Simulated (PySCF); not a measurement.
**SnO (tin(ii) oxide) at 6 levels**

Aim: a comparison of 6 runs (M06-2X/STO-6G, PBE/STO-6G, PBE0/STO-6G, SVWN5/STO-6G, r2SCAN/STO-6G, QCISD(T)/STO-6G) of SnO (tin(ii) oxide). 

Program for the calculation: PySCF 2.14.0.

18 further runs of the same task are left out: 7 that didn't finish, 11 set aside as unsound or not needed.

**1. The system as given**

SnO has 2 atoms, charge 0, and is taken as a singlet. As SMILES, `[O]=[Sn]`. The O1–Sn2 distance was set to 2.705 Å, away from the relaxed value.

Bond lengths: O1–Sn2 2.705 Å.

**2. A single-point energy at M06-2X/STO-6G (run 1)**

input.xyz reads:

```xyz
2
OSn
O      0.000000     0.000000    -0.901820
Sn     0.000000     0.000000     1.803580
```

run.py reads:

```python
from pyscf import gto, dft

mol = gto.M(
    atom='input.xyz',
    charge=0,
    basis='sto-6g',
    spin=0,
    verbose=4,
    max_memory=1860,
)

mf = dft.RKS(mol, xc='m06-2x')
mf.conv_tol = 1e-10
mf.grids.level = 5
mf.kernel()
if not mf.converged:
    mf = mf.newton().run(mf.mo_coeff, mf.mo_occ)

e_final = mf.e_tot
print('E(%s) = %.9f' % ('M06-2X', e_final))
```

Launch:

```console
$ OMP_NUM_THREADS=1 python run.py
```

Output:

```text
PySCF version 2.14.0

[INPUT] num. atoms = 2
[INPUT] num. electrons = 58
[INPUT] charge = 0
[INPUT] spin (= nelec alpha-beta = 2S) = 0
[INPUT] symmetry False subgroup None
[INPUT] Mole.unit = angstrom
[INPUT] Symbol           X                Y                Z      unit          X                Y                Z       unit  Magmom
[INPUT]  1 O      0.000000000000   0.000000000000  -0.901820000000 AA    0.000000000000   0.000000000000  -1.704192813655 Bohr   0.0
[INPUT]  2 Sn     0.000000000000   0.000000000000   1.803580000000 AA    0.000000000000   0.000000000000   3.408272243743 Bohr   0.0

nuclear repulsion = 78.2401435528942
number of shells = 14
number of NR pGTOs = 192
number of NR cGTOs = 32
basis = sto-6g
ecp = {}

[... 75 lines left out ...]
converged SCF energy = -6071.25177746925
E(M06-2X) = -6071.251777469
```

Wall time 12 s (1 thread of Intel Xeon Platinum 8488C (Sapphire Rapids), shared host); peak memory 0.24 GiB.

**3. The energy at PBE/STO-6G (run 2)**

calc.py reads:

```python
from pyscf import gto, dft

mol = gto.M(
    atom='''
O      0.000000     0.000000    -1.704193
Sn     0.000000     0.000000     3.408272
''',
    max_memory=1860,
    verbose=3,
    basis='sto-6g',
    unit='bohr',
)

mf = dft.RKS(mol, xc='pbe')
mf.grids.level = 5
mf.conv_tol = 1e-10
mf.kernel()
if not mf.converged:
    mf = mf.newton().run(mf.mo_coeff, mf.mo_occ)

e_final = mf.e_tot
print('Final energy', e_final)
```

Launch:

```console
$ OMP_NUM_THREADS=1 python calc.py
```

Output:

```text
converged SCF energy = -6070.49903937274
Final energy -6070.499039372738
```

It took 6.9 s on 1 thread of Intel Xeon Platinum 8488C (Sapphire Rapids), shared host; peak memory 0.24 GiB.

Runs 3 to 4 aren't shown in full; the table further down has their settings and results.

**4. The energy at r2SCAN/STO-6G (run 5)**

job.py reads:

```python
from pyscf import gto, dft

mol = gto.M(
    atom='''
O    0.000000   0.000000  -0.901820
Sn   0.000000   0.000000   1.803580
''',
    verbose=3,
    charge=0,
    max_memory=1860,
    basis='sto-6g',
)

calc0 = dft.RKS(mol)
calc0.xc = 'r2scan'
calc0.grids.level = 5
calc0.conv_tol = 1e-10
calc0.kernel()
if not calc0.converged:
    calc0 = calc0.newton().run(calc0.mo_coeff, calc0.mo_occ)

e_final = calc0.e_tot
print('E = %.10f Eh' % e_final)
```

Launch:

```console
$ OMP_NUM_THREADS=1 python job.py
```

Output:

```text
SCF not converged.
SCF energy = -6071.29519121299
converged SCF energy = -6071.29519123198
E = -6071.2951912320 Eh
```

It took 6.9 s on 1 thread of Intel Xeon Platinum 8488C (Sapphire Rapids), shared host; peak memory 0.28 GiB.

**5. The energy at QCISD(T)/STO-6G (run 6)**

job.py reads:

```python
from pyscf import gto, scf, cc

system = gto.M(
    atom=[
    ('O', (0.000000, 0.000000, -0.901820)),
    ('Sn', (0.000000, 0.000000, 1.803580)),
],
    basis='sto-6g',
    verbose=3,
    charge=0,
    max_memory=1860,
    spin=0,
)

calc0 = scf.RHF(system)
calc0.conv_tol = 1e-10
calc0.kernel()
if not calc0.converged:
    calc0 = calc0.newton().run(calc0.mo_coeff, calc0.mo_occ)

mycc = cc.QCISD(calc0, frozen=19)
mycc.kernel()
e_t = mycc.qcisd_t()
energy = mycc.e_tot + e_t
print(f'total energy: {energy:.8f} hartree')
```

Launch:

```console
$ OMP_NUM_THREADS=1 python job.py
```

Output:

```text
converged SCF energy = -6068.58781912109
E(QCISD) = -6068.642586912589  E_corr = -0.05476779149417151
QCISD(T) correction = -0.000314950706752299
total energy: -6068.64290186 hartree
```

It took 1.8 s on 1 thread of Intel Xeon Platinum 8488C (Sapphire Rapids), shared host; peak memory 0.11 GiB.

**6. The series**

```csv
run,level,integration grid,frozen core orbitals,energy (Eh),dipole moment (D) of the reference,HOMO energy (eV),LUMO energy (eV),wall time
1,M06-2X/STO-6G,5,–,-6071.251777,2.66,-2.83,1.06,12 s
2,PBE/STO-6G,5,–,-6070.499039,1.85,-1.03,-0.13,6.9 s
3,PBE0/STO-6G,5,–,-6070.737239,2.34,-1.79,0.48,22 s
4,SVWN5/STO-6G,5,–,-6064.765280,1.73,-1.19,-0.28,4.5 s
5,r2SCAN/STO-6G,5,–,-6071.295191,2.15,-1.12,-0.16,6.9 s
6,QCISD(T)/STO-6G,–,19,-6068.642902,2.84,-3.00,4.30,1.8 s
```

**7. Results**

| quantity | value |
| --- | --- |
| run 6: total energy | -6068.64290 Eh |
| run 6: dipole moment (Hartree–Fock density) | 2.84 D |
| run 6: HOMO energy (Hartree–Fock orbitals) | -3.00 eV |
| run 6: LUMO energy (Hartree–Fock orbitals) | 4.30 eV |
| run 6: HOMO–LUMO gap (Hartree–Fock orbitals) | 7.30 eV |
| run 6: correlation energy (19 core orbitals frozen) | -55.1 mEh |
| run 6: (T) correction | -0.31 mEh |
| run 6: T1 diagnostic | 0.023 |

Over runs 1, 2, 3, 4, 5 the dipole moment (its size) runs from 1.73 D (SVWN5/STO-6G) to 2.66 D (M06-2X/STO-6G). Over runs 1, 2, 3, 4, 5 the HOMO–LUMO gap runs from 0.91 eV (PBE/STO-6G) to 3.89 eV (M06-2X/STO-6G). Totals of different functionals can't be ranked against each other. In runs 1, 2, 3, 4, 5, 6 the basis is minimal, so the values are rough. In runs 1, 2, 3, 4, 5, 6 relativity is left out where basis or elements ask for it. All runs together took 54 s, the longest 22 s.
